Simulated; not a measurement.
# A free layer of Y2NO2

The task here is to estimate one member of a computed series from the others.

Method: DFT PBE+D3(BJ), scalar-relativistic, plane waves, PAW.

**Starting point**

Symmetry: P-3m1, No. 164, trigonal system. The conventional cell has a = 3.475 Å, b = 3.475 Å, c = 34.000 Å, α = 90.00°, β = 90.00°, γ = 120.00°. Y (site symmetry 3m) is surrounded by 3 O at 2.20 Å and 3 N at 2.53 Å. N (site symmetry -3m) is surrounded by 2 O at 2.44 Å and 6 Y at 2.53 Å. O (site symmetry 3m) is surrounded by 3 Y at 2.20 Å.

Coordinates:

```
CELL_PARAMETERS angstrom
3.47521 0.00000 0.00000
-1.73761 3.00962 0.00000
0.00000 0.00000 34.00000
ATOMIC_POSITIONS crystal
Y 0.33333 0.66667 0.54538
Y 0.66667 0.33333 0.45462
N 0.00000 0.00000 0.50000
O 0.00000 0.00000 0.57168
O 0.00000 0.00000 0.42832
```

The sheet was relaxed beforehand at this level: -9222.7198 eV a cell, work function 5.67 eV.

The first run:

Contents of input.yaml:

```yaml
crystal:
  lattice:
    - [3.5447160683, 0.0, 0.0]
    - [-1.7723580341, 3.0096217298, 0.0]
    - [0.0, 0.0, 34.0]
  atoms:
    - { symbol: "Y", position: [0.3333333333, 0.6666666667, 0.5453804668] }
    - { symbol: "Y", position: [0.6666666667, 0.3333333333, 0.4546195332] }
    - { symbol: "N", position: [0.0, 0.0, 0.5] }
    - { symbol: O, position: [0.0, 0.0, 0.5716805293] }
    - { symbol: O, position: [0.0, 0.0, 0.4283194707] }
  periodic: [true, true, false]
basis:
  ecutwfc: 420
kpoints:
  mp_grid: { grid: [12, 12, 1] }
  band_path:
    path:
      - [0, 0, 0]
      - [0.5, 0, 0]
      - [0.333333333333, 0.333333333333, 0]
      - [0, 0, 0]
    npoints: 8
hamiltonian:
  xc: pbe
  dispersion: d3bj
scf:
  occupations: { method: gaussian, width: 0.1 }
output:
  forces: true
  stress: true
  eigenvalues: true
relax:
  adjacent_minimum: "off"
  f_tol: 0.01
  max_steps: 40
```

Among the steps run: +2 % Strain along x, y held; -2 % Strain along x, y held; +5 % Strain along x, y held.

One table of the session follows, with a row left open; its other results are not shown here.

It belongs to the step «The sheet under strain along x, y held». 

| strain (%) | energy (meV/cell) | thickness (Å) |
| --- | --- | --- |
| -2 | 21.6 | 4.903 |
| 0 | 0.0 | 4.874 |
| +2 | ? | ? |
| +5 | 113.6 | 4.813 |

**Question.** Estimate the row for strain (%) = +2.

Worked estimate for «energy (meV/cell)». A straight line through the neighbours (0, 0.0) and (5, 113.6) gives 0.0 + (113.6 − 0.0) × (2 − 0) / (5 − 0) = 45.4; a parabola fitted to 3 rows on both sides gives 16.7.

As computed: energy (meV/cell): 19.5; thickness (Å): 4.848. In «energy (meV/cell)» the line misses by +25.9 and the parabola by -2.8.

Caveats from the session: The final runs have no spin polarisation, so no magnetic state was tried and one may lie lower. Warnings in the runs' records: stress scf threshold loose.

Wall-clock times with 5 atoms in the input, where recorded: PBE+D3(BJ) cell relaxation, 31 s; PBE+D3(BJ) single point (4 runs), 36 to 38 s each; PBE+D3(BJ) relaxation (3 runs), 1.9 to 2.9 min each. They ran on one thread (processor not recorded). The times give a sense of scale, and aren't a controlled comparison. The program was a development build.
